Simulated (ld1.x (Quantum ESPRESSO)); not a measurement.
# Terbium: generating and testing a PAW potential

Aim: build the potential from the settings below, then test how well it stands in for the atom: other configurations, scattering, ghost states and the plane-wave cutoff that it needs.

The numbers are computed with ld1.x (Quantum ESPRESSO) 7.5 (PBE, scalar-relativistic, spin-unpolarised reference atom).

### 1 The design

Typed settings, in words:

| Quantity | Value |
| --- | --- |
| element | terbium (Tb, Z = 65) |
| type | PAW |
| frozen core | [Kr] 4d10 |
| valence charge | 19 |
| reference configuration | 4f9 5s2 5p6 5d0 6s2 6p0 |
| partial waves | 5s (bound): rcut 1.36, rcutus 1.54 bohr; 6s (bound): rcut 1.36, rcutus 1.54 bohr; 5p (bound): rcut 1.58, rcutus 1.70 bohr; 6p (bound, empty): rcut 1.58, rcutus 1.70 bohr; 5d (bound, empty): rcut 2.34, rcutus 3.04 bohr; 5d channel at 1.15 Ry: rcut 2.34, rcutus 3.04 bohr; 4f (bound): rcut 0.82, rcutus 1.10 bohr; 4f channel at 1.95 Ry: rcut 0.82, rcutus 1.10 bohr |
| local potential | all-electron potential smoothed inside 1.20 bohr (lloc = -1) |
| core correction | Bessel-smoothed model core, default radius (core density twice the valence density) |
| augmentation charge | BESSEL, radius 0.90 bohr |

The nodes and maxima of the atom's own shells, from an earlier all-electron run, set the scale for the radii.

All-electron outer shells of the reference configuration (PBE, scalar-relativistic, ld1.x):

| shell | level (eV) | outermost node (bohr) | outermost maximum (bohr) |
| --- | --- | --- | --- |
| 4p | -280.37 | 0.28 | 0.53 |
| 4d | -146.92 | 0.26 | 0.55 |
| 5s | -47.48 | 0.64 | 1.18 |
| 5p | -24.83 | 0.69 | 1.35 |
| 6s | -3.70 | 1.60 | 3.54 |
| 4f | -3.03 | – | 0.56 |
| 5d | -1.30 | 0.78 | 2.12 |
| 6p | -1.17 | 1.96 | 4.83 |

### 2 Generation

Contents of Tb.in:

```
 &input
   title='Tb', zed=65., rel=1, dft='PBE', iswitch=3,
   config='[Xe] 4f9 5d0 6s2 6p0',
   nld=4, rlderiv=3.30, eminld=-5.0, emaxld=5.0, deld=0.02
 /
 &inputp
   pseudotype=3, lpaw=.true., tm=.true., lloc=-1, rcloc=1.20,
   nlcc=.true., new_core_ps=.true.,
   which_augfun='BESSEL', rmatch_augfun=0.90,
   file_pseudopw='Tb.UPF', file_wfcaegen='ae.wfc', file_wfcncgen='nc.wfc', file_beta='beta', file_chi='chi', file_wfcusgen='us.wfc'
 /
8
5S  1  0   2.00   0.00  1.36  1.54  0.0
6S  2  0   2.00   0.00  1.36  1.54  0.0
5P  2  1   6.00   0.00  1.58  1.70  0.0
6P  3  1   0.00   0.00  1.58  1.70  0.0
5D  3  2   0.00   0.00  2.34  3.04  0.0
5D  3  2   0.00   1.15  2.34  3.04  0.0
4F  4  3   9.00   0.00  0.82  1.10  0.0
4F  4  3   0.00   1.95  0.82  1.10  0.0
 &test
   configts(1)='4f9 5s2 5p6 5d0 6s2 6p0'
 /
```

Launch:

```sh
$ ld1.x < Tb.in > Tb.out
```

Output in Tb.out (without the banner and most projector matrices):

```text
     Program LD1 v.7.5
     --------------------------- All-electron run ----------------------------

     Tb
     scalar relativistic calculation

     atomic number is 65.00
     dft =PBE   lsd =0 sic =0 latt =0  beta=0.20 tr2=1.0E-14
     Exchange-correlation= PBE
                           (   1   4   3   4   0   0   0)
     mesh =1263 r(mesh) =  99.54529 a.u. xmin = -7.00 dx = 0.01250
     1 Ry =  13.60569312 eV, c = 137.03599908

     n l     nl                  e(Ry)          e(Ha)          e(eV)
     1 0     1S 1( 2.00)     -3811.8057     -1905.9029    -51862.2592
     2 0     2S 1( 2.00)      -631.8709      -315.9354     -8597.0414
     2 1     2P 1( 6.00)      -561.4285      -280.7143     -7638.6239
     3 0     3S 1( 2.00)      -140.1452       -70.0726     -1906.7726
     3 1     3P 1( 6.00)      -118.4253       -59.2126     -1611.2582
     4 0     4S 1( 2.00)       -27.7556       -13.8778      -377.6348
     4 1     4P 1( 6.00)       -20.6065       -10.3033      -280.3658
     3 2     3D 1(10.00)       -90.1443       -45.0722     -1226.4764
     5 0     5S 1( 2.00)        -3.4900        -1.7450       -47.4834
     5 1     5P 1( 6.00)        -1.8249        -0.9125       -24.8292
     4 2     4D 1(10.00)       -10.7983        -5.3992      -146.9188
     4 3     4F 1( 9.00)        -0.2226        -0.1113        -3.0293
     5 2     5D 1( 0.00)        -0.0956        -0.0478        -1.3001
     6 0     6S 1( 2.00)        -0.2723        -0.1361        -3.7045
     6 1     6P 1( 0.00)        -0.0861        -0.0431        -1.1719

     final scf error:  9.3E-15 reached in  29 iterations

     Etot =  -23417.890058 Ry,  -11708.945029 Ha, -318616.625721 eV

     Ekin =   25206.987023 Ry,   12603.493512 Ha,  342958.529995 eV
     Encl =  -57232.422066 Ry,  -28616.211033 Ha, -778686.771319 eV
     Eh   =    9119.289929 Ry,    4559.644965 Ha,  124074.260275 eV
     Exc  =    -511.744945 Ry,    -255.872472 Ha,   -6962.644673 eV

     normalization and overlap integrals

     s(1S/1S) =  1.000000  <r> =   0.0215  <r2> =    0.0006  r(max) =   0.0136
     s(2S/2S) =  1.000000  <r> =   0.0915  <r2> =    0.0099  r(max) =   0.0772
     s(2P/2P) =  1.000000  <r> =   0.0809  <r2> =    0.0080  r(max) =   0.0632
     s(3S/3S) =  1.000000  <r> =   0.2393  <r2> =    0.0655  r(max) =   0.2205
     s(3P/3P) =  1.000000  <r> =   0.2381  <r2> =    0.0657  r(max) =   0.2150
     s(4S/4S) =  1.000000  <r> =   0.5414  <r2> =    0.3309  r(max) =   0.5031
     s(4P/4P) =  1.000000  <r> =   0.5736  <r2> =    0.3743  r(max) =   0.5289
     s(3D/3D) =  1.000000  <r> =   0.2165  <r2> =    0.0551  r(max) =   0.1761
     s(5S/5S) =  1.000000  <r> =   1.3267  <r2> =    1.9829  r(max) =   1.1772
     s(5P/5P) =  1.000000  <r> =   1.5733  <r2> =    2.8232  r(max) =   1.3507
     s(4D/4D) =  1.000000  <r> =   0.6238  <r2> =    0.4517  r(max) =   0.5491
     s(4F/4F) =  1.000000  <r> =   0.9101  <r2> =    1.1651  r(max) =   0.5561
     s(5D/5D) =  1.000000  <r> =   3.4626  <r2> =   15.4701  r(max) =   2.1183
     s(6S/6S) =  1.000000  <r> =   4.1636  <r2> =   19.7612  r(max) =   3.5364
     s(6P/6P) =  1.000000  <r> =   5.9742  <r2> =   41.2636  r(max) =   4.8337

     ------------------------ End of All-electron run ------------------------

     --------------------- Generating PAW atomic setup --------------------

      Generating local potential from pseudized AE potential:
      Matching radius rcloc =   1.2000

      Local pseudo, rcloc= 1.192 Estimated cut-off energy=    17.47 Ry

      Computing core charge for nlcc:

       r > 0.79 : true rho core
      Core charge pseudized with two Bessel functions
      Integrated core pseudo-charge :  26.69
      Wfc-us  5S rcutus= 1.531  Estimated cut-off energy=    21.25 Ry
      Wfc-us  6S rcutus= 1.531  Estimated cut-off energy=    30.76 Ry
      Wfc-us  5P rcutus= 1.691  Estimated cut-off energy=    27.66 Ry
      Wfc-us  6P rcutus= 1.691  Estimated cut-off energy=    32.98 Ry
      Wfc-us  5D rcutus= 3.006  Estimated cut-off energy=    12.51 Ry
      Wfc-us  5D rcutus= 3.006  Estimated cut-off energy=    22.39 Ry
      Wfc-us  4F rcutus= 1.106  Estimated cut-off energy=   128.67 Ry
      Wfc-us  4F rcutus= 1.106  Estimated cut-off energy=   161.04 Ry

     Required augmentation: BESSEL   radius:    0.900000
     Suggested rho cutoff for augmentation: 188.60 Ry

     Estimated PAW energy = -728.466361 Ryd

     The PAW screened D coefficients
    15.05635     4.17698     0.00000     0.00000     0.00000     0.00000
     0.00000     0.00000
     4.17698     1.16859     0.00000     0.00000     0.00000     0.00000
     0.00000     0.00000
     0.00000     0.00000     4.19839     0.91280     0.00000     0.00000
     0.00000     0.00000
     0.00000     0.00000     0.91280     0.19971     0.00000     0.00000
     0.00000     0.00000
     0.00000     0.00000     0.00000     0.00000     0.06280     0.29014
     0.00000     0.00000
     0.00000     0.00000     0.00000     0.00000     0.29014     0.36254
     0.00000     0.00000
     0.00000     0.00000     0.00000     0.00000     0.00000     0.00000
    -3.45097    -1.89836
     0.00000     0.00000     0.00000     0.00000     0.00000     0.00000
    -1.89836    -1.02066

     The PAW descreened D coefficients (US)
    -3.01540    -0.77296     0.00000     0.00000     0.00000     0.00000
     0.00000     0.00000
    -0.77296    -0.19530     0.00000     0.00000     0.00000     0.00000
     0.00000     0.00000
     0.00000     0.00000    -2.47812    -0.51772     0.00000     0.00000
     0.00000     0.00000
     0.00000     0.00000    -0.51772    -0.10845     0.00000     0.00000
     0.00000     0.00000
     0.00000     0.00000     0.00000     0.00000     3.07089    -0.15942
     0.00000     0.00000
     0.00000     0.00000     0.00000     0.00000    -0.15942    -4.77313
     0.00000     0.00000
     0.00000     0.00000     0.00000     0.00000     0.00000     0.00000
     6.91858     4.94512
     0.00000     0.00000     0.00000     0.00000     0.00000     0.00000
     4.94512     3.50924

     ------------------- End of pseudopotential generation -------------------

     [... the all-electron block is printed once more ...]


     Computing logarithmic derivative in   3.30152

       Warning: n=3, l=1 expected 1 nodes, found 0
       Setting wfc to zero for this iteration
       (This warning will only be printed once per wavefunction)

       Zero norm: self consistency problem; state:  6 (l=  1, j=0.0)
     Computing logarithmic derivative in   3.30152
     Computing the partial wave expansion
     R is outside the sphere for l=    0 j= 0.00
     R is outside the sphere for l=    0 j= 0.00
     R is outside the sphere for l=    1 j= 0.00
     R is outside the sphere for l=    1 j= 0.00
     R is outside the sphere for l=    2 j= 0.00
     R is outside the sphere for l=    2 j= 0.00
     R is outside the sphere for l=    3 j= 0.00
     R is outside the sphere for l=    3 j= 0.00

     ---------------------- Testing the pseudopotential ----------------------

     Tb
     scalar relativistic calculation

     atomic number is 65.00   valence charge is 19.00
     dft = SLA  PW   PBX  PBC   lsd =0 sic =0 latt =0  beta=0.20 tr2=1.0E-14
     mesh =1263 r(mesh) =  99.54529 xmin = -7.00 dx = 0.01250

     n l     nl             e AE (Ry)        e PS (Ry)    De AE-PS (Ry)
     4 3     4F   1( 9.00)       -0.22265       -0.22278        0.00013
     1 0     5S   1( 2.00)       -3.48997       -3.49004        0.00007
     2 1     5P   1( 6.00)       -1.82491       -1.82499        0.00008
     3 2     5D   1( 0.00)       -0.09556       -0.09561        0.00005
     2 0     6S   1( 2.00)       -0.27228       -0.27231        0.00003
     3 1     6P   1( 0.00)       -0.08613       -0.08613        0.00000

     eps = 2.2E-15  iter = 14

     Etot =  -23417.890058 Ry,  -11708.945029 Ha, -318616.625721 eV
     Etotps =  -728.466317 Ry,    -364.233159 Ha,   -9911.289165 eV

     Ekin =     492.764605 Ry,     246.382302 Ha,    6704.403992 eV
     Encl =    -953.917986 Ry,    -476.958993 Ha,  -12978.715376 eV
     Ehrt =     244.431676 Ry,     122.215838 Ha,    3325.662379 eV
     Ecxc =    -511.744613 Ry,    -255.872306 Ha,   -6962.640160 eV
     (Ecc =    -101.687881 Ry,     -50.843940 Ha,   -1383.534101 eV)

     ---------------------- End of pseudopotential test ----------------------
```

It took 2 s on 1 thread of Neoverse-V2, shared host. This counts the later configuration tests of the new file too.

Partial waves on a coarse radial grid (AE all-electron, PS pseudo):

```
r (bohr)   4f AE   4f PS
   0.152  0.2271  0.0070
   0.304  0.7485  0.0916
   0.456  1.0262  0.3308
   0.608  1.0576  0.6467
   0.760  0.9736  0.8480
   0.912  0.8556  0.8458
   1.064  0.7381  0.7382
   1.216  0.6325  0.6325
   1.368  0.5411  0.5411
   1.520  0.4633  0.4633
   1.672  0.3976  0.3976
   1.824  0.3422  0.3422
   1.976  0.2957  0.2957
   2.128  0.2565  0.2565
   2.280  0.2233  0.2233
   2.432  0.1953  0.1953
   2.584  0.1715  0.1715
   2.736  0.1512  0.1512
   2.888  0.1339  0.1339
   3.040  0.1190  0.1190
   3.192  0.1061  0.1061
   3.344  0.0950  0.0950
   3.496  0.0853  0.0853
   3.648  0.0768  0.0768
   3.800  0.0693  0.0693
   3.952  0.0626  0.0626
```

### 3 Configuration tests

Contents of Tb.test.in:

```
 &input
   title='Tb', zed=65., rel=1, dft='PBE', iswitch=2,
   config='[Xe] 4f9 5d0 6s2 6p0'
 /
 &test
   file_pseudo='Tb.UPF', nconf=8,
   configts(1)='4f9 5s2 5p6 5d0 6s2 6p0',
   configts(2)='4f9 5s2 5p6 5d0 6s1 6p0',
   configts(3)='4f9 5s2 5p6 5d0 6s0 6p0',
   configts(4)='4f8 5s2 5p6 5d0 6s0 6p0',
   configts(5)='4f9 5s1 5p6 5d0 6s2 6p0',
   configts(6)='4f8 5s2 5p6 5d1 6s1 6p0',
   configts(7)='4f9 5s2 5p6 5d1 6s0 6p0',
   configts(8)='4f8 5s2 5p6 5d0 6s2 6p0'
 /
```

Launch:

```sh
$ ld1.x < Tb.test.in > Tb.test.out
```

Tb.test.out, the pseudopotential blocks, each with the warnings that came before it:

```text
     Warning: n=3, l=1 expected 1 nodes, found 0
     ---------------------- Testing the pseudopotential ----------------------

     Tb
     scalar relativistic calculation

     atomic number is 65.00   valence charge is 19.00
     dft =SLA  PW   PBX  PBC   lsd =0 sic =0 latt =0  beta=0.20 tr2=1.0E-14
     mesh =1263 r(mesh) =  99.54529 xmin = -7.00 dx = 0.01250

     n l     nl             e AE (Ry)        e PS (Ry)    De AE-PS (Ry)
     4 3     4F   1( 9.00)       -0.22265       -0.22278        0.00013
     1 0     5S   1( 2.00)       -3.48997       -3.49004        0.00007
     2 1     5P   1( 6.00)       -1.82491       -1.82499        0.00008
     3 2     5D   1( 0.00)       -0.09556       -0.09561        0.00005
     2 0     6S   1( 2.00)       -0.27228       -0.27231        0.00003
     3 1     6P   1( 0.00)       -0.08613       -0.08613        0.00000

     eps = 2.4E-15  iter = 14

     Etot =  -23417.890058 Ry,  -11708.945029 Ha, -318616.625721 eV
     Etotps =  -728.466317 Ry,    -364.233159 Ha,   -9911.289166 eV

     Ekin =     492.764605 Ry,     246.382302 Ha,    6704.403992 eV
     Encl =    -953.917986 Ry,    -476.958993 Ha,  -12978.715377 eV
     Ehrt =     244.431676 Ry,     122.215838 Ha,    3325.662379 eV
     Ecxc =    -511.744613 Ry,    -255.872306 Ha,   -6962.640160 eV
     (Ecc =    -101.687881 Ry,     -50.843940 Ha,   -1383.534101 eV)

     ---------------------- End of pseudopotential test ----------------------

     ---------------------- Testing the pseudopotential ----------------------

     Tb
     [...]
     n l     nl             e AE (Ry)        e PS (Ry)    De AE-PS (Ry)
     4 3     4F   1( 9.00)       -0.68946       -0.68773       -0.00173
     1 0     5S   1( 2.00)       -3.96157       -3.96355        0.00199
     2 1     5P   1( 6.00)       -2.29533       -2.29640        0.00107
     3 2     5D   1( 0.00)       -0.51132       -0.51132       -0.00001
     2 0     6S   1( 1.00)       -0.64230       -0.64246        0.00017
     3 1     6P   1( 0.00)       -0.39677       -0.11903       -0.27774  !

     eps = 3.4E-15  iter = 15

     Etot =  -23417.437082 Ry,  -11708.718541 Ha, -318610.462666 eV
     Etotps =  -728.013070 Ry,    -364.006535 Ha,   -9905.122422 eV
     dEtot_ae =       0.452976 Ry
     dEtot_ps =       0.453247 Ry,   Delta E=      -0.000271 Ry

     [...]
     ---------------------- End of pseudopotential test ----------------------

     ---------------------- Testing the pseudopotential ----------------------

     Tb
     [...]
     n l     nl             e AE (Ry)        e PS (Ry)    De AE-PS (Ry)
     4 3     4F   1( 9.00)       -1.23653       -1.23167       -0.00486
     1 0     5S   1( 2.00)       -4.51437       -4.51991        0.00554  !
     2 1     5P   1( 6.00)       -2.84375       -2.84683        0.00309
     3 2     5D   1( 0.00)       -0.99868       -0.99889        0.00021
     2 0     6S   1( 0.00)       -1.05344       -1.05422        0.00078
     3 1     6P   1( 0.00)       -0.73916       -0.73975        0.00059

     eps = 8.1E-15  iter = 16

     Etot =  -23416.590081 Ry,  -11708.295041 Ha, -318598.938634 eV
     Etotps =  -727.165370 Ry,    -363.582685 Ha,   -9893.588880 eV
     dEtot_ae =       1.299977 Ry
     dEtot_ps =       1.300947 Ry,   Delta E=      -0.000970 Ry

     [...]
     ---------------------- End of pseudopotential test ----------------------

     ---------------------- Testing the pseudopotential ----------------------

     Tb
     [...]
     n l     nl             e AE (Ry)        e PS (Ry)    De AE-PS (Ry)
     4 3     4F   1( 8.00)       -2.51531       -2.54289        0.02758  !
     1 0     5S   1( 2.00)       -5.62160       -5.60533       -0.01627  !
     2 1     5P   1( 6.00)       -3.87641       -3.87025       -0.00615  !
     3 2     5D   1( 0.00)       -1.82132       -1.83258        0.01125  !
     2 0     6S   1( 0.00)       -1.67715       -1.67464       -0.00251
     3 1     6P   1( 0.00)       -1.27135       -1.27044       -0.00090

     eps = 7.3E-15  iter = 21

     Etot =  -23414.730380 Ry,  -11707.365190 Ha, -318573.636102 eV
     Etotps =  -725.297606 Ry,    -362.648803 Ha,   -9868.176646 eV
     dEtot_ae =       3.159679 Ry
     dEtot_ps =       3.168712 Ry,   Delta E=      -0.009033 Ry

     [...]
     ---------------------- End of pseudopotential test ----------------------
```

4 tests gave no usable energy difference (4f9 5s1 5p6 5d0 6s2 6p0; 4f8 5s2 5p6 5d1 6s1 6p0; 4f9 5s2 5p6 5d1 6s0 6p0; 4f8 5s2 5p6 5d0 6s2 6p0); the test run stopped with "negative rho".

The tests as a table, with energies relative to 4f9 5s2 5p6 5d0 6s2 6p0.

```tsv
valence configuration	charge	ΔE all-electron (eV)	error AE − PS (meV)
4f9 5s2 5p6 5d0 6s1 6p0	+1	6.163	-3.7
4f9 5s2 5p6 5d0 6s0 6p0	+2	17.687	-13
4f8 5s2 5p6 5d0 6s0 6p0	+3	42.990	-123
```

### 4 Scattering by logarithmic derivatives

Taken from the files of the generation run. The phase is arctan(r·u′/u) with u = r·R, unwrapped, with energies in Ry. A pole is an energy at which the radial function vanishes at the test radius. The pseudo phase is shifted by a multiple of π to meet the all-electron one at the reference energy. Levels narrower than the energy grid can be missing from the poles. Where the grid stepped over a known ghost or core level, its pole and its step of π were put in at the level's energy. Left out: d, where the overlap operator is not positive , so their phases aren't trusted. The last column is the largest difference on the grid between −1 and +1 Ry.

| channel | radius (bohr) | reference (Ry) | poles AE | poles PS | window around the reference with phases within 0.05 rad (Ry) | largest difference near zero (rad) |
| --- | --- | --- | --- | --- | --- | --- |
| s | 3.30 | -0.27 | -3.48, 1.47 | -4.63, -3.48, 1.47 | above -4.6 | 0.000 |
| p | 3.30 | -0.09 | -1.76, 2.55 | -1.76, 2.55 | below 4.8 | 0.001 |
| f | 3.30 | -0.22 | -0.20, 2.80 | -0.20, 2.80 | the whole range | 0.000 |

Phases (rad) along the scan:

```csv
E (Ry),p AE,p PS,s AE,s PS
-5.00,1.427,1.427,1.423,4.565
-4.48,1.418,1.418,1.412,1.412
-3.96,1.406,1.406,1.395,1.395
-3.44,1.391,1.391,-1.676,-1.676
-2.92,1.368,1.368,-1.762,-1.762
-2.40,1.324,1.324,-1.793,-1.793
-1.88,-0.127,-0.131,-1.836,-1.836
-1.36,-1.778,-1.778,-1.909,-1.909
-0.84,-1.867,-1.867,-2.074,-2.074
-0.32,-2.006,-2.006,-2.730,-2.730
0.20,-2.410,-2.410,-4.179,-4.179
0.72,-3.783,-3.784,-4.549,-4.549
1.24,-4.416,-4.417,-4.676,-4.676
1.76,-4.594,-4.595,-4.750,-4.750
2.28,-4.680,-4.681,-4.812,-4.812
2.80,-4.738,-4.739,-4.885,-4.885
3.32,-4.790,-4.791,-5.010,-5.009
3.84,-4.848,-4.853,-5.376,-5.370
4.36,-4.939,-4.952,-6.865,-6.851
4.88,-5.156,-5.228,-7.514,-7.511
```

### 5 Cutoff and ghost test in a Bessel basis

A separate test, outside the generator: the pseudo-atom's Hamiltonian at the reference potential is diagonalised in spherical Bessel functions j_l(qr) that vanish at 20 bohr, with q² up to the cutoff.

No cutoffs are read. The overlap operator is not positive in d (lowest eigenvalue -0.587), so the test is not defined there. Ghost test: ghost state, bound below the all-electron valence or empty levels of the same l: s at -63.0 eV (d not tested).

### 6 What came out

| quantity | value |
| --- | --- |
| cutoffs | not determined |
| bound ghosts | s at -62.95 eV |
| largest test error (AE − PS) | -123 meV, for 4f8 5s2 5p6 5d0 6s0 6p0 (4 tests unsolved) |
| largest phase difference near zero energy, channels read | 0.001 rad |
| lowest eigenvalue of the overlap (Bessel basis) | -0.587 (d) |

What this shows: A bound ghost (s) makes it unfit for use: electrons can fall into a state that the atom doesn't have. The overlap operator is not positive definite in d, so a plane-wave run would break down once the basis is large enough. By total energies transferability is fair for so large an energy: the largest error is 123 meV on 43.0 eV, for 4f8 5s2 5p6 5d0 6s0 6p0. The test run broke off, so later configurations gave nothing; the verdict rests on few tests. No cutoffs are read. Near zero energy the phases of the channels with partial waves that could be evaluated agree within 0.001 rad. The pseudo curves have a pole with no partner nearby in the atom's: s at -4.63 Ry. All of this concerns the isolated atom, not yet a solid.
